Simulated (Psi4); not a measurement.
# ZnH2 (SMILES [ZnH2]): MP3/cc-pVTZ (density fitting for correlation)

What is the vertical electron affinity of ZnH2 at MP3/cc-pVTZ (density fitting for correlation)? 

Program for the calculation: Psi4 1.11.

## 1. The structure to begin with

ZnH2: 3 atoms, total charge 0, spin state singlet. SMILES: `[ZnH2]`. Geometry: relaxed at PBE0-D4/def2-TZVP.

Bond lengths: Zn1–H2 1.544 Å, Zn1–H3 1.544 Å. Angles: H2–Zn1–H3 180.0°.

## 2. A single-point energy at MP3/cc-pVTZ (density fitting for correlation)

File input.json:

```json
{
 "schema_name": "qcschema_input",
 "schema_version": 1,
 "molecule": {
  "schema_name": "qcschema_molecule",
  "schema_version": 2,
  "symbols": ["Zn", "H", "H"],
  "geometry": [-0.00699199, -0.04081808, -0.00831479, 1.11607225, 2.50237533, 0.87966751, -1.12986725, -2.5840115, -0.89648607],
  "molecular_charge": 0,
  "molecular_multiplicity": 1,
  "fix_symmetry": "c1"
 },
 "driver": "energy",
 "model": {
  "method": "mp3",
  "basis": "cc-pVTZ"
 },
 "keywords": {
  "scf_type": "direct",
  "freeze_core": true,
  "mp_type": "df"
 }
}
```

Launch:

```console
psi4 --qcschema input.json -n 1 --memory 1600MB
```

stdout:

```text
[...]
  Running in c1 symmetry.
[...]
  Nuclear repulsion =   20.729909765086557
[...]
  Multiplicity = 1
[...]
  Nalpha       = 16
  Nbeta        = 16
[...]
    Number of basis functions: 96
[...]
   @DF-RHF iter   1: -1776.92894430835099   -1.97424e+00   3.97680e-02 DIIS/ADIIS
[...]
   @RHF iter  16: -1778.97038106054879   -2.27374e-12   7.64576e-10 DIIS
[...]
    Orbital Energies [Eh]
    ---------------------
    Doubly Occupied:
       1A   -353.327819     2A    -44.388951     3A    -38.953706
       4A    -38.953706     5A    -38.950217     6A     -5.663404
       7A     -3.867672     8A     -3.867672     9A     -3.865082
      10A     -0.814087    11A     -0.814087    12A     -0.809894
      13A     -0.806302    14A     -0.806302    15A     -0.464134
      16A     -0.399487
[...]
  @RHF Final Energy: -1778.97038106054879
   => Energetics <=
    Nuclear Repulsion Energy =             20.7299097650865569
    One-Electron Energy =               -2525.8955359619894807
    Two-Electron Energy =                 726.1952451363541741
    Total Energy =                      -1778.9703810605487888
[...]
 Multipole Moments:
 ------------------------------------------------------------------------------------
     Multipole            Electronic (a.u.)      Nuclear  (a.u.)        Total (a.u.)
 ------------------------------------------------------------------------------------
 L = 1.  Multiply by 2.5417464519 to convert [e a0] to [Debye]
 Dipole X            :         -0.0001562            0.0000883           -0.0000678
 Dipole Y            :         -0.0001836            0.0001038           -0.0000798
 Dipole Z            :         -0.0000147            0.0000078           -0.0000069
 Magnitude           :                                                    0.0001049
[...]
	DF-MP2 Total Energy (a.u.)         : -1779.51846895382505
[...]
	DF-MP3 Total Energy (a.u.)         : -1779.45842462763676
[...]
```

The result, in JSON:

```text
{
 "driver": "energy",
 "model": {
  "method": "mp3",
  "basis": "cc-pVTZ"
 },
 "success": true,
 "return_result": -1779.4584246276368,
 "properties": {
  "calcinfo_nbasis": 96,
  "calcinfo_nmo": 96,
  "calcinfo_nalpha": 16,
  "calcinfo_nbeta": 16,
  "calcinfo_natom": 3,
  "nuclear_repulsion_energy": 20.729909765086557,
  "return_energy": -1779.4584246276368,
  "scf_one_electron_energy": -2525.8955359619895,
  "scf_two_electron_energy": 726.1952451363542,
  "scf_dipole_moment": [-6.783882901521231e-05, -7.975487642654344e-05, -6.911211131055417e-06],
  "scf_total_energy": -1778.9703810605488,
  "scf_iterations": 16,
  "mp2_singles_energy": 0.0,
  "mp2_doubles_energy": -0.5480878932762607,
  "mp2_correlation_energy": -0.5480878932762607,
  "mp2_total_energy": -1779.518468953825
 }
}
```

Wall time 5.6 min (1 thread of Intel Xeon Platinum 8488C (Sapphire Rapids), shared host); peak memory 0.74 GiB.

## 3. The doublet anion

File run.py:

```python
import psi4

psi4.set_memory('1600 MB')
psi4.set_num_threads(1)
psi4.core.set_output_file('run.log', False)

m = psi4.geometry("""
-1 2
Zn    -0.003700    -0.021600    -0.004400
H      0.590600     1.324200     0.465500
H     -0.597900    -1.367400    -0.474400
symmetry c1
""")

psi4.set_options({
    'reference': 'uhf',
    'scf_type': 'direct',
    'freeze_core': True,
    'mp_type': 'df',
})

e, wfn = psi4.energy("mp3/cc-pVTZ", molecule=m, return_wfn=True)
print('E =', round(e, 9))
```

Launch:

```console
python run.py
```

run.log:

```text
[...]
  Running in c1 symmetry.
[...]
  Nuclear repulsion =   20.729909730469121
[...]
  Multiplicity = 2
[...]
  Nalpha       = 17
  Nbeta        = 16
[...]
    Number of basis functions: 96
[...]
   @DF-UHF iter   1: -1776.51230630396640   -1.55761e+00   4.09293e-02 ADIIS/DIIS
[...]
   @UHF iter  21: -1778.92252092940771   -3.18323e-12   2.72925e-09 DIIS
[...]
   @S^2 Observed:                7.632981589E-01
[...]
    Orbital Energies [Eh]
    ---------------------
    Alpha Occupied:
       1A   -353.112013     2A    -44.172479     3A    -38.737680
       4A    -38.737194     5A    -38.734216     6A     -5.446236
       7A     -3.651486     8A     -3.649964     9A     -3.648321
      10A     -0.596652    11A     -0.595367    12A     -0.591660
      13A     -0.589738    14A     -0.588655    15A     -0.270838
      16A     -0.195385    17A      0.041307
    Alpha Virtual:
      18A      0.212656    19A      0.228057    20A      0.286710
      21A      0.341591    22A      0.434406    23A      0.450680
      24A      0.562670    25A      0.677000    26A      0.817739
[...]
  @UHF Final Energy: -1778.92252092940771
   => Energetics <=
    Nuclear Repulsion Energy =             20.7299097304691209
    One-Electron Energy =               -2532.6852177850832959
    Two-Electron Energy =                 733.0327871252065961
    Total Energy =                      -1778.9225209294077104
  UHF NO Occupations:
  HONO-2 :   15  A 1.9990505
  HONO-1 :   16  A 1.9943695
[...]
 Multipole Moments:
 ------------------------------------------------------------------------------------
     Multipole            Electronic (a.u.)      Nuclear  (a.u.)        Total (a.u.)
 ------------------------------------------------------------------------------------
 L = 1.  Multiply by 2.5417464519 to convert [e a0] to [Debye]
 Dipole X            :         -0.0002495            0.0000883           -0.0001611
 Dipole Y            :         -0.0000593            0.0001038            0.0000445
 Dipole Z            :         -0.0000161            0.0000078           -0.0000083
 Magnitude           :                                                    0.0001674
[...]
	DF-SCS-MP2 Total Energy (a.u.)     : -1779.42414464111107
	DF-SOS-MP2 Total Energy (a.u.)     : -1779.39680580122081
	DF-SCS(N)-MP2 Total Energy (a.u.)  : -1779.25950262888728
[...]
	DF-MP2 Total Energy (a.u.)         : -1779.47882232089137
[...]
	DF-MP3 Total Energy (a.u.)         : -1779.41823513374197
[...]
```

The script printed:

```text
E = -1779.418235134
```

Run time: 8.8 min. Hardware: 1 thread of Intel Xeon Platinum 8488C (Sapphire Rapids), shared host; peak memory 0.74 GiB.

## 4. What came out

Level: MP3/cc-pVTZ (density fitting for correlation), 9 core orbitals frozen.

```
                                                                 quantity           value
                                               singlet ZnH2: total energy  -1779.45842 Eh
                        singlet ZnH2: HOMO energy (Hartree–Fock orbitals)       -10.87 eV
                        singlet ZnH2: LUMO energy (Hartree–Fock orbitals)         1.46 eV
                      singlet ZnH2: HOMO–LUMO gap (Hartree–Fock orbitals)        12.33 eV
                singlet ZnH2: correlation energy (9 core orbitals frozen)      -488.0 mEh
                                              doublet anion: total energy  -1779.41824 Eh
doublet anion: HOMO energy (Hartree–Fock orbitals) (highest over α and β)         1.12 eV
 doublet anion: LUMO energy (Hartree–Fock orbitals) (lowest over α and β)         5.79 eV
               doublet anion: correlation energy (9 core orbitals frozen)      -495.7 mEh
                         doublet anion: ⟨S²⟩ of the reference determinant           0.763
                        vertical electron affinity (to the doublet anion)       -1.094 eV
```

**Reading.** The anion lies 1.09 eV (25 kcal/mol) above the neutral: the electron isn't bound at this level, and such a value depends on the basis. Without diffuse functions anions come out too high. The HOMO (doublet anion) lies at positive energy, 1.12 eV: the electron is unbound at this level or held by a compact basis; values depend on the basis.
